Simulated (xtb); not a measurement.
# Si2NH7O (SMILES O[SiH2]N[SiH3]): GFN2-xTB

What is the vertical ionisation energy of Si2NH7O at GFN2-xTB? 

Program for the calculation: xtb 6.7.1.

3 further runs of the same task are left out: 3 set aside as unsound or not needed.

### Step 1. The structure to begin with

Si2NH7O: 11 atoms, total charge 0, spin state singlet. SMILES: `O[SiH2]N[SiH3]`. The shape is that of a PBE0-D4/def2-TZVP optimisation. This is one conformer, not always the lowest.

Bond lengths: O1–Si2 1.645 Å, Si2–N3 1.720 Å, N3–Si4 1.729 Å, O1–H5 0.958 Å, Si2–H6 1.478 Å, Si2–H7 1.488 Å, N3–H8 1.010 Å, Si4–H9 1.489 Å, Si4–H10 1.484 Å, Si4–H11 1.488 Å. Some angles: O1–Si2–N3 114.4°, Si2–N3–Si4 127.5°, O1–Si2–H6 103.2°, O1–Si2–H7 111.0°, N3–Si2–H6 110.6°, N3–Si2–H7 105.6°, Si2–O1–H5 117.8°, Si2–N3–H8 115.6°, Si4–N3–H8 116.8°, N3–Si4–H9 112.5°.

### Step 2. Energy and forces at GFN2-xTB

File input.inp:

```
$chrg 0
$spin 0
$end
```

File struc.xyz:

```xyz
11
start
O     -0.63060     1.58550    -1.50790
Si    -0.16450     1.37500     0.05600
N      0.61860    -0.12430     0.36810
Si    -0.08830    -1.70190     0.36590
H      0.04840     1.56350    -2.18360
H     -1.43840     1.46120     0.80120
H      0.80500     2.42520     0.46920
H      1.61240    -0.07040     0.53830
H      0.37300    -2.53270    -0.78060
H     -1.55730    -1.51360     0.26820
H      0.24690    -2.44050     1.61330
```

On the command line:

```sh
xtb struc.xyz --grad --gfn 2 -I input.inp --json > struc.out
```

What it wrote:

```text
* xtb version 6.7.1
[...]
          :  # basis functions                  35          :
[...]
          :  # electrons                        26          :
[...]
          :  Hamiltonian                  GFN2-xTB          :
[...]
          :  net charge                          0          :
          :  unpaired electrons                  0          :
[...]
   *** convergence criteria satisfied after 13 iterations ***
[...]
         ::                     SUMMARY                     ::
         :::::::::::::::::::::::::::::::::::::::::::::::::::::
         :: total energy             -14.110667853962 Eh    ::
         :: gradient norm              0.032846384640 Eh/a0 ::
         :: HOMO-LUMO gap              5.387190183203 eV    ::
         ::.................................................::
         :: SCC energy               -14.227829170115 Eh    ::
         :: -> isotropic ES            0.061505798567 Eh    ::
         :: -> anisotropic ES          0.006006082253 Eh    ::
         :: -> anisotropic XC          0.003855124474 Eh    ::
         :: -> dispersion             -0.006913094135 Eh    ::
         :: repulsion energy           0.117161316153 Eh    ::
         :: add. restraining           0.000000000000 Eh    ::
         :: total charge              -0.000000000000 e     ::
         :::::::::::::::::::::::::::::::::::::::::::::::::::::
[...]
        13        2.0000           -0.3790211             -10.3137 (HOMO)
        14                         -0.1810455              -4.9265 (LUMO)
[...]
     #   Z          covCN         q      C6AA      α(0)
     1   8 O        1.575    -0.480    22.511     6.402
     2  14 Si       3.528     0.546    98.482    19.149
     3   7 N        2.501    -0.447    31.761     8.369
     4  14 Si       3.662     0.487    97.749    18.950
     5   1 H        0.810     0.300     0.720     1.333
     6   1 H        0.914    -0.088     5.176     3.558
     7   1 H        0.911    -0.113     6.029     3.841
     8   1 H        0.862     0.139     1.478     1.904
     9   1 H        0.910    -0.114     6.066     3.853
    10   1 H        0.912    -0.115     6.105     3.865
    11   1 H        0.911    -0.116     6.181     3.889
[...]
     #   Z sym  total        # sym  WBO       # sym  WBO       # sym  WBO
 ---------------------------------------------------------------------------
     1   8 O    2.164 --     2 Si   1.158     5 H    0.890
     2  14 Si   3.970 --     1 O    1.158     3 N    1.027     6 H    0.883
                             7 H    0.872
     3   7 N    3.277 --     4 Si   1.075     2 Si   1.027     8 H    0.971
     4  14 Si   3.755 --     3 N    1.075    10 H    0.894     9 H    0.884
                            11 H    0.884
     5   1 H    0.910 --     1 O    0.890
     6   1 H    0.992 --     2 Si   0.883
     7   1 H    0.987 --     2 Si   0.872
     8   1 H    0.981 --     3 N    0.971
     9   1 H    0.987 --     4 Si   0.884
    10   1 H    0.987 --     4 Si   0.894
    11   1 H    0.986 --     4 Si   0.884
[...]
molecular dipole:
                 x           y           z       tot (Debye)
 q only:        0.521       0.037      -0.125
   full:        0.792       0.017      -0.278       2.134
molecular quadrupole (traceless):
[...]
          | TOTAL ENERGY              -14.110667853962 Eh   |
          | GRADIENT NORM               0.032846384640 Eh/α |
          | HOMO-LUMO GAP               5.387190183203 eV   |
           -------------------------------------------------
[...]
```

Standard error:

```text
normal termination of xtb
```

It took 0.034 s on 1 thread of Intel Xeon Platinum 8488C (Sapphire Rapids), shared host.

### Step 3. The doublet cation: energy and one-electron properties at GFN2-xTB

File mol.coord:

```
$coord
     -1.191661294189      2.996160770594     -2.849518023323  o
     -0.310859947501      2.598373421360      0.105824662979  si
      1.168984580694     -0.234892957291      0.695608186475  n
     -0.166862816804     -3.216124891501      0.691450789001  si
      0.091462744432      2.954586795852     -4.126405965733  h
     -2.718182057662      2.761267813303      1.514048571050  h
      1.521229530324      4.582963797442      0.886659497674  h
      3.046994403347     -0.133036719174      1.017239572886  h
      0.704867844485     -4.786109355840     -1.475120212883  h
     -2.942870493880     -2.860289462234      0.506824546625  h
      0.466573380170     -4.611876607149      3.048695156859  h
$end
```

On the command line:

```sh
xtb --lmo -c 1 -u 1 --cma -- mol.coord > mol.out 2> xtb.err
```

What it wrote:

```text
* xtb version 6.7.1
[...]
          :  # basis functions                  35          :
[...]
          :  # electrons                        25          :
[...]
          :  Hamiltonian                  GFN2-xTB          :
[...]
          :  net charge                          1          :
          :  unpaired electrons                  1          :
[...]
   *** convergence criteria satisfied after 19 iterations ***
[...]
         ::                     SUMMARY                     ::
         :::::::::::::::::::::::::::::::::::::::::::::::::::::
         :: total energy             -13.617995221809 Eh    ::
         :: gradient norm              0.065835445277 Eh/a0 ::
         :: HOMO-LUMO gap              5.762618668590 eV    ::
         ::.................................................::
         :: SCC energy               -13.735156537958 Eh    ::
         :: -> isotropic ES            0.133786447552 Eh    ::
         :: -> anisotropic ES         -0.003962959080 Eh    ::
         :: -> anisotropic XC          0.004922081250 Eh    ::
         :: -> dispersion             -0.005239501736 Eh    ::
         :: repulsion energy           0.117161316149 Eh    ::
         :: add. restraining           0.000000000000 Eh    ::
         :: total charge               1.000000000000 e     ::
         :::::::::::::::::::::::::::::::::::::::::::::::::::::
[...]
        13        1.0922           -0.5931809             -16.1413 (HOMO)
        14                         -0.3814085             -10.3787 (LUMO)
[...]
     #   Z          covCN         q      C6AA      α(0)
     1   8 o        1.575    -0.413    21.145     6.205
     2  14 si       3.528     0.567    97.974    19.100
     3   7 n        2.501    -0.363    29.424     8.056
     4  14 si       3.662     0.516    97.031    18.880
     5   1 h        0.810     0.349     0.590     1.207
     6   1 h        0.914     0.056     2.250     2.346
     7   1 h        0.911     0.027     2.636     2.540
     8   1 h        0.862     0.206     1.074     1.623
     9   1 h        0.910     0.048     2.349     2.397
    10   1 h        0.912    -0.034     3.714     3.015
    11   1 h        0.911     0.041     2.437     2.442
[...]
     #   Z sym  total        # sym  WBO       # sym  WBO       # sym  WBO
 ---------------------------------------------------------------------------
     1   8 o    2.241 --     2 si   1.272     5 h    0.855
     2  14 si   3.941 --     1 o    1.272     6 h    0.888     7 h    0.878
                             3 n    0.866
     3   7 n    2.934 --     8 h    0.943     4 si   0.925     2 si   0.866
     4  14 si   3.552 --     3 n    0.925    11 h    0.894     9 h    0.890
                            10 h    0.822
     5   1 h    0.880 --     1 o    0.855
     6   1 h    0.996 --     2 si   0.888
     7   1 h    0.995 --     2 si   0.878
     8   1 h    0.958 --     3 n    0.943
     9   1 h    0.993 --     4 si   0.890
    10   1 h    0.912 --     4 si   0.822
    11   1 h    0.993 --     4 si   0.894
[...]
molecular dipole:
                 x           y           z       tot (Debye)
 q only:       -0.188      -0.249      -0.393
   full:       -0.389      -0.369      -0.712       2.267
molecular quadrupole (traceless):
[...]
          | TOTAL ENERGY              -13.617995221809 Eh   |
          | GRADIENT NORM               0.065835445277 Eh/α |
          | HOMO-LUMO GAP               5.762618668590 eV   |
           -------------------------------------------------
[...]
```

Standard error:

```text
normal termination of xtb
```

Wall time 0.038 s (1 thread of Intel Xeon Platinum 8488C (Sapphire Rapids), shared host).

Atomic charges (e):

| atom | Mulliken |
| --- | --- |
| O1 | -0.413 |
| Si2 | +0.567 |
| N3 | -0.363 |
| Si4 | +0.516 |
| H5 | +0.349 |
| H6 | +0.056 |
| H7 | +0.027 |
| H8 | +0.206 |
| H9 | +0.048 |
| H10 | -0.034 |
| H11 | +0.041 |

### Step 4. What came out

Level: GFN2-xTB.

| quantity | value |
| --- | --- |
| singlet Si2NH7O: total energy | -14.11067 Eh |
| singlet Si2NH7O: dipole moment | 2.13 D |
| singlet Si2NH7O: HOMO energy | -10.31 eV |
| singlet Si2NH7O: LUMO energy | -4.93 eV |
| singlet Si2NH7O: HOMO–LUMO gap | 5.39 eV |
| singlet Si2NH7O: dispersion energy | -18.15 kJ/mol |
| singlet Si2NH7O: largest force on an atom | 0.997 eV/Å |
| singlet Si2NH7O: mean polarisability (D4 model) | 75.1 bohr³ |
| doublet cation: total energy | -13.61800 Eh |
| doublet cation: HOMO energy (partly filled) | -16.14 eV |
| doublet cation: LUMO energy | -10.38 eV |
| doublet cation: dispersion energy | -13.76 kJ/mol |
| doublet cation: mean polarisability (D4 model) | 67.8 bohr³ |
| vertical ionisation energy (to the doublet cation) | 13.406 eV |

**Reading.** Removing an electron at fixed nuclei costs 13.41 eV (1294 kJ/mol). The largest force (singlet Si2NH7O) is 1.00 eV/Å: the shape isn't a stationary point for this species at this level. xTB total energies overstate such differences by several eV unless an empirical shift is taken off; none is applied here. Mulliken charges (doublet cation) run from -0.41 on O1 to +0.57 on Si2.
